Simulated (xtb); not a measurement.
**C2H4O2Se (SMILES O=C[Se]CO): GFN2-xTB**

Wanted: a geometry optimisation of C2H4O2Se. 

The results are computed with xtb 6.7.1.

2 further runs of the same task are left out: 2 set aside as unsound or not needed.

## (1) The structure to begin with

C2H4O2Se: 9 atoms, total charge 0, spin state singlet. As SMILES, `O=C[Se]CO`. All atoms were displaced at random from a relaxed shape. This is a higher conformer, about 19 kJ/mol above the lowest found by a separate search. The run starts from this shape.

Bond lengths: O1–C2 1.229 Å, C2–Se3 1.929 Å, Se3–C4 1.976 Å, C4–O5 1.487 Å, C2–H6 1.174 Å, C4–H7 1.172 Å, C4–H8 0.992 Å, O5–H9 1.013 Å. Some angles: O1–C2–Se3 121.0°, C2–Se3–C4 95.6°, Se3–C4–O5 113.2°, O1–C2–H6 127.0°, Se3–C2–H6 111.9°, Se3–C4–H7 106.7°, Se3–C4–H8 102.8°, O5–C4–H7 111.3°, O5–C4–H8 105.8°, C4–O5–H9 98.7°.

## (2) A structure relaxation at GFN2-xTB

The input, detailed.inp:

```
$chrg 0
$spin 0
$opt
   engine=lbfgs
$end
```

The input, struc.tmol:

```
$coord
     -2.416090439379     -2.134048815279      2.238550669970  o
     -3.428189957206     -0.822862343707      0.611250812271  c
     -1.499081940143      1.590072253044     -1.323715355778  se
      1.789457256453      0.763638326961      0.238370053360  c
      3.177347711423     -1.274771449150     -1.110346379046  o
     -5.589545314986     -0.735670380317      0.120885780192  h
      2.963185049719      2.641874916749      0.283723480351  h
      1.292723847334      0.033278077055      1.892182768588  h
      3.616293295651     -0.317833036901     -2.708147611940  h
$end
```

The run is started by

```sh
xtb struc.tmol -o normal --input detailed.inp --parallel 1 | tee struc.out
```

What it wrote:

```text
* xtb version 6.7.1
[...]
          :  # basis functions                  30          :
[...]
          :  # electrons                        30          :
[...]
          :  Hamiltonian                  GFN2-xTB          :
[...]
          :  net charge                          0          :
          :  unpaired electrons                  0          :
[...]
   *** convergence criteria satisfied after 12 iterations ***
[...]
   *** GEOMETRY OPTIMIZATION CONVERGED AFTER 15 CYCLES ***
[...]
   *** convergence criteria satisfied after 3 iterations ***
[...]
         ::                     SUMMARY                     ::
         :::::::::::::::::::::::::::::::::::::::::::::::::::::
         :: total energy             -17.592205166386 Eh    ::
         :: gradient norm              0.000977095744 Eh/a0 ::
         :: HOMO-LUMO gap              3.270973815512 eV    ::
         ::.................................................::
         :: SCC energy               -17.718536014326 Eh    ::
         :: -> isotropic ES            0.039900396961 Eh    ::
         :: -> anisotropic ES          0.001392941454 Eh    ::
         :: -> anisotropic XC          0.000849773579 Eh    ::
         :: -> dispersion             -0.005104685816 Eh    ::
         :: repulsion energy           0.126330847940 Eh    ::
         :: add. restraining           0.000000000000 Eh    ::
         :: total charge               0.000000000000 e     ::
         :::::::::::::::::::::::::::::::::::::::::::::::::::::
[...]
        15        2.0000           -0.4011669             -10.9163 (HOMO)
        16                         -0.2809608              -7.6453 (LUMO)
[...]
     #   Z          covCN         q      C6AA      α(0)
     1   8 o        0.873    -0.303    19.830     5.971
     2   6 c        2.752     0.219    23.377     7.917
     3  34 se       1.953    -0.144   240.605    27.029
     4   6 c        3.656     0.104    19.140     6.280
     5   8 o        1.664    -0.385    20.549     6.120
     6   1 h        0.924     0.056     2.249     2.345
     7   1 h        0.924     0.047     2.353     2.399
     8   1 h        0.924     0.098     1.804     2.101
     9   1 h        0.805     0.307     0.699     1.313
[...]
     #   Z sym  total        # sym  WBO       # sym  WBO       # sym  WBO
 ---------------------------------------------------------------------------
     1   8 o    2.206 --     2 c    1.889     3 se   0.266
     2   6 c    3.930 --     1 o    1.889     3 se   1.108     6 h    0.921
     3  34 se   2.493 --     2 c    1.108     4 c    0.947     1 o    0.266
                             5 o    0.100
     4   6 c    3.941 --     5 o    1.070     7 h    0.959     8 h    0.949
                             3 se   0.947
     5   8 o    2.083 --     4 c    1.070     9 h    0.890     3 se   0.100
     6   1 h    0.997 --     2 c    0.921
     7   1 h    0.998 --     4 c    0.959
     8   1 h    0.990 --     4 c    0.949
     9   1 h    0.906 --     5 o    0.890
 ---------------------------------------------------------------------------
[...]
molecular dipole:
                 x           y           z       tot (Debye)
 q only:        0.363       0.640      -0.502
   full:        0.371       0.681      -0.443       2.270
molecular quadrupole (traceless):
[...]
          | TOTAL ENERGY              -17.592205166386 Eh   |
          | GRADIENT NORM               0.000977095744 Eh/α |
          | HOMO-LUMO GAP               3.270973815512 eV   |
           -------------------------------------------------
[...]
```

Standard error:

```text
normal termination of xtb
```

It took 0.099 s on 1 thread of Intel Xeon at 2.70GHz, shared host.

Steps, from the record of the run:

```csv
step,energy from the first frame kept (eV)
0,0.0000
1,-0.6075
2,0.5451
3,-0.6795
4,-0.6853
5,-0.7270
6,-0.7286
7,-0.7298
8,-0.7305
9,-0.7317
10,-0.7327
11,-0.7336
12,-0.7341
13,-0.7342
14,-0.7341
15,-0.7342
16,-0.7342
```

After the run. Bond lengths: O1–C2 1.191 Å, C2–Se3 1.905 Å, Se3–C4 2.015 Å, C4–O5 1.371 Å, C2–H6 1.098 Å, C4–H7 1.095 Å, C4–H8 1.093 Å, O5–H9 0.966 Å. Some angles: O1–C2–Se3 123.6°, C2–Se3–C4 96.8°, Se3–C4–O5 112.6°, O1–C2–H6 125.0°, Se3–C2–H6 111.4°, Se3–C4–H7 106.6°, Se3–C4–H8 103.4°, O5–C4–H7 113.9°, O5–C4–H8 108.4°, C4–O5–H9 110.9°.

## (3) Outcome

Level: GFN2-xTB.

| quantity | value |
| --- | --- |
| total energy at the end | -17.59221 Eh |
| dipole moment | 2.27 D |
| HOMO energy | -10.92 eV |
| LUMO energy | -7.65 eV |
| HOMO–LUMO gap | 3.27 eV |
| dispersion energy | -13.40 kJ/mol |
| mean polarisability (D4 model) | 61.5 bohr³ |

In words: At the final geometry: Bond lengths: O1–C2 1.191 Å, C2–Se3 1.905 Å, Se3–C4 2.015 Å, C4–O5 1.371 Å, C2–H6 1.098 Å, C4–H7 1.095 Å, C4–H8 1.093 Å, O5–H9 0.966 Å. Some angles: O1–C2–Se3 123.6°, C2–Se3–C4 96.8°, Se3–C4–O5 112.6°, O1–C2–H6 125.0°, Se3–C2–H6 111.4°, Se3–C4–H7 106.6°, Se3–C4–H8 103.4°, O5–C4–H7 113.9°, O5–C4–H8 108.4°, C4–O5–H9 110.9°. 
